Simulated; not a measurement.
# C₂H₇AlSi: geometry optimisation

Aim: relax C₂H₇AlSi at this level.

Program: an electronic-structure code. Level of theory: RKS PBE0-D4/def2-SVP. These are calculated values, not measurements.

### Step 1. The starting structure

SMILES `[CH2]1C[SiH2][AlH]1`, 11 atoms, charge 0, spin multiplicity 1.

Atoms are counted from 1 here; the program's logs count them from 0.

Bond lengths: C1–C2 1.561 Å, C1–Al4 2.000 Å, C1–H5 1.111 Å, C1–H6 1.115 Å, C2–Si3 1.946 Å, C2–H7 1.112 Å, C2–H8 1.112 Å, Si3–Al4 2.443 Å, Si3–H9 1.510 Å, Si3–H10 1.514 Å, Al4–H11 1.608 Å. Angles: C2–C1–Al4 97.0°, C2–C1–H5 114.3°, C2–C1–H6 110.1°, Al4–C1–H5 122.0°, Al4–C1–H6 107.2°, H5–C1–H6 105.8°, C1–C2–Si3 104.6°, C1–C2–H7 110.3°, C1–C2–H8 114.0°, Si3–C2–H7 106.9°, Si3–C2–H8 114.4°, H7–C2–H8 106.5°, C2–Si3–Al4 74.4°, C2–Si3–H9 115.6°, C2–Si3–H10 110.4°, Al4–Si3–H9 130.3°, Al4–Si3–H10 114.2°, H9–Si3–H10 107.2° and more.

As a file:

```mol
C2H7AlSi
  3D, bonds by distance, orders not assigned

 11 11  0  0  0  0  0  0  0  0999 V2000
   -1.0557    0.6208   -0.2917 C   0  0
    0.4507    0.5799   -0.7000 C   0  0
    1.2789   -0.6056    0.6021 Si  0  0
   -1.1027   -1.1476    0.6415 Al  0  0
   -1.7491    0.8656   -1.1241 H   0  0
   -1.2215    1.4067    0.4824 H   0  0
    0.5682    0.0980   -1.6952 H   0  0
    0.9256    1.5820   -0.7759 H   0  0
    2.4557   -1.4072    0.0983 H   0  0
    1.7566    0.1818    1.8033 H   0  0
   -2.2414   -2.2314    0.9803 H   0  0
  1  2  8  0
  1  4  8  0
  1  5  8  0
  1  6  8  0
  2  3  8  0
  2  7  8  0
  2  8  8  0
  3  4  8  0
  3  9  8  0
  3 10  8  0
  4 11  8  0
M  END
```

### Step 2. Relaxation

input.yaml reads:

```yaml
crystal:
  periodic: [false, false, false]
  atoms:
    - { symbol: C, position_ang: [-1.055743, 0.6208, -0.291695] }
    - { symbol: C, position_ang: [0.450729, 0.579896, -0.700038] }
    - { symbol: Si, position_ang: [1.27892, -0.605635, 0.602062] }
    - { symbol: Al, position_ang: [-1.102741, -1.147557, 0.641472] }
    - { symbol: H, position_ang: [-1.749147, 0.865647, -1.124068] }
    - { symbol: H, position_ang: [-1.221482, 1.406704, 0.482389] }
    - { symbol: H, position_ang: [0.56817, 0.098044, -1.695246] }
    - { symbol: H, position_ang: [0.92563, 1.581982, -0.775926] }
    - { symbol: H, position_ang: [2.4557, -1.407184, 0.098257] }
    - { symbol: H, position_ang: [1.756606, 0.181764, 1.803291] }
    - { symbol: H, position_ang: [-2.241441, -2.231361, 0.980301] }
basis:
  gaussian: { orbitals: def2-SVP }
hamiltonian:
  xc: pbe0
  dispersion: d4
output:
  forces: true
relax:
  f_tol: 0.003
  max_steps: 120
```

Command:

```console
dft run input.yaml --threads 1 --pin off --max-ram 2560MiB --backend cpu --events-out ev --progress --plain --runs-dir out
```

What it wrote, shortened:

```text
Warning: RAYON_NUM_THREADS=1 ignored (pool sized by the plan → 1); use --threads N
[...]
Functional definition: PBE0
[...]
1057 factors; integrals over basis functions are off by at most 3.3e-4 eV
[...]
mean field -16646.41357220 eV, -611.7444154340 hartree, gradient 5.0e-5 eV, S^2 0.000000; 0 other end points of the search recorded, 0 dependent functions left out
[...]
reference -16646.41360267 eV, -611.7444165537 hartree; 23, 23 occupied and 76, 76 virtual orbitals, 1057 factors
relax step   1: F+E_penalty+E_count = -16646.61516627 eV  Δ(F+E_penalty+E_count) = +0.000e0 eV  max|allowed force component| = 2.316e-1 eV/Å  Δτ_max = 0.0000 Å  (24 SCF iters, accepted)
[...]
relax step   5: F+E_penalty+E_count = -16646.62723779 eV  Δ(F+E_penalty+E_count) = -1.101e-5 eV  max|allowed force component| = 4.815e-3 eV/Å  Δτ_max = 0.0010 Å  (18 SCF iters, accepted)
[...]
relax step   6: F+E_penalty+E_count = -16646.62724401 eV  Δ(F+E_penalty+E_count) = -6.212e-6 eV  max|allowed force component| = 2.608e-3 eV/Å  Δτ_max = 0.0015 Å  (19 SCF iters, accepted)
1057 factors; integrals over basis functions are off by at most 3.2e-4 eV
mean field -16646.42496393 eV, -611.7448340723 hartree, gradient 2.5e-5 eV, S^2 0.000000; 1 other end points of the search recorded, 0 dependent functions left out
[...]
reference -16646.42499429 eV, -611.7448351882 hartree; 23, 23 occupied and 76, 76 virtual orbitals, 1057 factors
Total energy: -16646.62727437 eV, -611.7522688439 hartree
Atom 0 at    -1.049944     0.613866    -0.291033 Å, force    -0.000503    -0.000480    -0.001325 eV/Å
Atom 1 at     0.449799     0.577579    -0.694908 Å, force    -0.000144     0.002608    -0.001602 eV/Å
Atom 2 at     1.272844    -0.597068     0.599427 Å, force     0.000249    -0.000285     0.000544 eV/Å
Atom 3 at    -1.095814    -1.144147     0.632152 Å, force    -0.000453     0.000044    -0.000002 eV/Å
Atom 4 at    -1.735105     0.863914    -1.117940 Å, force     0.001053     0.000019     0.001114 eV/Å
Atom 5 at    -1.212244     1.390800     0.481933 Å, force     0.000479    -0.000957     0.000093 eV/Å
Atom 6 at     0.566126     0.096277    -1.682395 Å, force     0.000055    -0.000102     0.000941 eV/Å
Atom 7 at     0.915330     1.574851    -0.776893 Å, force    -0.000202    -0.001080     0.000127 eV/Å
Atom 8 at     2.435592    -1.398147     0.096631 Å, force    -0.000739     0.000463     0.000284 eV/Å
Atom 9 at     1.746388     0.178248     1.795834 Å, force    -0.000281    -0.000463    -0.000483 eV/Å
Atom 10 at    -2.227771    -2.213073     0.977991 Å, force     0.000487     0.000232     0.000310 eV/Å
Dipole moment:    -0.154746     0.022942    -0.053157 e Å
```

It took 24 s on 1 thread of Arm Neoverse V2, shared host; peak memory 0.2 GiB.

Along the way:

```csv
step,energy from step 1 (eV),largest force component (eV/Å)
1,0.0000,0.2316
2,-0.0111,0.0625
3,-0.0120,0.0254
4,-0.0121,0.0092
5,-0.0121,0.0048
6,-0.0121,0.0026
```

Close pairs (by a distance rule), those that changed most:

| bond | before (Å) | after (Å) | change (Å) |
| --- | --- | --- | --- |
| C2–Si3 | 1.946 | 1.932 | -0.014 |
| C1–Al4 | 2.000 | 1.986 | -0.014 |
| Al4–H11 | 1.608 | 1.595 | -0.013 |
| Si3–Al4 | 2.443 | 2.431 | -0.012 |
| Si3–H9 | 1.510 | 1.499 | -0.011 |
| Si3–H10 | 1.514 | 1.502 | -0.011 |
| C1–H5 | 1.111 | 1.103 | -0.008 |
| C2–H8 | 1.112 | 1.104 | -0.008 |

### Step 3. Summary of results

| quantity | value |
| --- | --- |
| energy gained | 0.0121 eV |
| root mean square move | 0.015 Å |
| dipole moment | 0.79 D |

What this shows: Bond lengths: C1–C2 1.554 Å, C1–Al4 1.986 Å, C1–H5 1.103 Å, C1–H6 1.108 Å, C2–Si3 1.932 Å, C2–H7 1.105 Å, C2–H8 1.104 Å, Si3–Al4 2.431 Å, Si3–H9 1.499 Å, Si3–H10 1.502 Å, Al4–H11 1.595 Å. Angles: C2–C1–Al4 97.0°, C2–C1–H5 114.2°, C2–C1–H6 109.8°, Al4–C1–H5 122.3°, Al4–C1–H6 107.0°, H5–C1–H6 105.9°, C1–C2–Si3 104.6°, C1–C2–H7 110.1°, C1–C2–H8 113.9°, Si3–C2–H7 106.8°, Si3–C2–H8 114.8°, H7–C2–H8 106.4°, C2–Si3–Al4 74.4°, C2–Si3–H9 115.5°, C2–Si3–H10 110.7°, Al4–Si3–H9 129.8°, Al4–Si3–H10 114.4°, H9–Si3–H10 107.4° and more. No frequencies were computed here.
